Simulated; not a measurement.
# AgB2: a trial structure relaxed, part 4 of 4

Aim: relax a trial structure of AgB2 and see where it ends.

DFT PBE, scalar-relativistic, plane waves, PAW.

**5. Relaxation repeated from the relaxed cell**

File input.yaml:

```yaml
crystal:
  lattice:
    - [2.9522557745, 0.0, 0.0]
    - [-1.4761278872, 2.5567284992, 0.0]
    - [0.0, 0.0, 27.7823810416]
  atoms:
    - { symbol: Ag, position: [0.0, 0.0, 0.3139764046] }
    - { symbol: B, position: [0.3333333333, 0.6666666667, 0.242352003] }
    - { symbol: B, position: [0.6666666667, 0.3333333333, 0.242352003] }
  periodic: [true, true, false]
basis:
  ecutwfc: 420
kpoints:
  mp_grid: { grid: [18, 18, 1] }
hamiltonian:
  xc: pbe
scf:
  occupations: { method: gaussian, width: 0.1 }
output:
  forces: true
  stress: true
  eigenvalues: true
  write_density: true
  write_potential: true
  elf: true
  volumetric_format: npy
relax:
  adjacent_minimum: "off"
  f_tol: 0.01
  max_steps: 80
  cell: { stress_2d_tol: 0.02 }
```

Started as:

```
$ dft run input.yaml --threads 1 --pin off --max-ram 2048MiB --backend cpu --events-out ev --progress --plain --runs-dir out
```

The log of the run (excerpt; [...] marks lines left out):

```text
Warning: RAYON_NUM_THREADS=1 ignored (pool sized by the plan → 1); use --threads N
[...]
Pseudopotentials: kind: paw
Pseudopotential: Ag, paw, valence charge 19, recommended cutoff 420 eV (normal), Ag.paw
Pseudopotential: B, paw, valence charge 3, recommended cutoff 420 eV (normal), B.paw
Functional definition: PBE
[...]
Crystal: 3 atoms, lattice volume = 209.705 Å³
Basis set: ecut = 420 eV, 4041 PW (Γ), exchange–correlation on 40×40×384 points (8 copies of the dense FFT grid, shifted against one another)
[...]
WARN: The output density's exchange-correlation potential varies sharply where the density is thin. Do not read a vacuum level from v_tot or v_xc, or from such a field of the output density. On a cell that repeats whose density bears no net charge and no dipole along the vacuum's axis use [...]
  ° read free of the cell's end (the report's vacuum.weakly_bound_levels)
--- Relaxed structure (1 steps of the walk, 1 accepted, 1 SCFs on fresh bases) ---
  F+E_penalty+E_count = -7900.02483602 eV   max|allowed force component| = 9.824e-4 eV/Å   (the final SCF, on the basis selected at the relaxed cell)
  cell:  # Å, volume = 209.7046 Å³
    - [2.952255774507908, -2.8867474365361917e-11, 0.0]
    - [-1.476127887228954, 2.5567284992075856, 0.0]
    - [0.0, 0.0, 27.7823810416]
  atoms:
    - { symbol: Ag, position: [0.0, 0.0, 0.31397640460000004] }
    - { symbol: B, position: [0.33333333333333337, 0.6666666666666667, 0.24235200300000007] }
    - { symbol: B, position: [0.6666666666666667, 0.33333333333333337, 0.24235200300000007] }
```

Run time: 38 s. Hardware: 1 thread of Arm Neoverse V2, shared host; peak memory 0.45 GiB.

The steps of the relaxation:

| step | energy from step 1 (eV/cell) | largest force component (eV/Å) | area (Å²) |
| --- | --- | --- | --- |
| 1 | 0.0000 | 0.0010 | 7.548 |
| 2 | 0.0000 | 0.0010 | 7.548 |

Step 1 is the start. The plane-wave basis is chosen anew at step 2, where the geometry repeats and the energy can jump.

|  | before | after |
| --- | --- | --- |
| a (Å) | 2.952 | 2.952 |
| b (Å) | 2.952 | 2.952 |
| γ (°) | 120.0 | 120.0 |
| area (Å²/atom) | 2.52 | 2.52 |
| thickness between outermost nuclei (Å) | 1.99 | 1.99 |
| shortest distance (Å) | 1.704 | 1.704 |
| layer group | p6mm (No. 77) | p6mm (No. 77) |

Density in a lattice plane of the grid's cell (edges 2.95 and 2.95 Å, at 0.242 of the third edge), which holds B.

Ten even steps from '0' (0.10 e/Å³) to '9' (0.92 e/Å³):
```
000112356899997643210000
001123467899987543210000
011234678999886543211000
122356778888776543211111
234567765557776543222222
456777643457777654333333
677887532468887655444455
789987544689998776666667
999997667899999887777888
999987778999999987778999
988877778899999876679999
776666667789998644578998
655444455678886423578877
433333345677775434677765
222222234567775556776543
111111234567788887765322
000011234568899987643211
000001234578999876432110
000001234679999865321100
000011245789998754211000
```
Columns run along the first of these edges and rows up along the second, over one cell in 24 and 20 even steps from the bottom left corner. Atoms in the plane (fractional): B at (0.33, 0.67), B at (0.67, 0.33).

ELF in the same plane.

Ten even steps from '0' (0.02) to '9' (0.95):
```
001235688999999886532100
112356788899888775432110
234556677777777765432111
345666544334456665543223
667765321012356776654445
788764100002477887765567
998863100014689988766778
999853000247899988767789
999863223579999986656899
999864346799999764346899
999865668999997532236899
998776788999874200035899
987766788998641000136889
776556778877420000146788
654445667765321012356776
332234556665443344566654
211123456777777777665543
101123457788899888765321
000123568899999988653210
000124678999999987642100
```
Columns run along the first of these edges and rows up along the second, over one cell in 24 and 20 even steps from the bottom left corner. Atoms in the plane (fractional): B at (0.33, 0.67), B at (0.67, 0.33).

Both are smooth fields of the valence electrons: close to the nuclei they are not physical.

Maxima of ELF outside the ion cores: 0.95 on the B–B line, 0.9 Å from B.

**6. Results**

This closing draws on all 4 parts. Changes of volume or cell count from the first structure of part 1.

```
                              quantity                                 value
symmetry at the end (tolerance 0.05 Å)             layer group p6mm (No. 77)
                          relaxed cell  a = 2.952 Å, b = 2.952 Å, γ = 120.0°
                                  area                          2.52 Å²/atom
    thickness between outermost nuclei                                1.99 Å
              energy over the elements                         +0.79 eV/atom
                       gap on the mesh                          none (metal)
```

**Reading.** The layer group p6mm (No. 77) is kept, and the area per atom shrinks by 19.2 % from the first guess. With a positive formation energy it can't be a ground state. No finished test with a distortion of lower symmetry is shown, so the end may be a saddle point. 
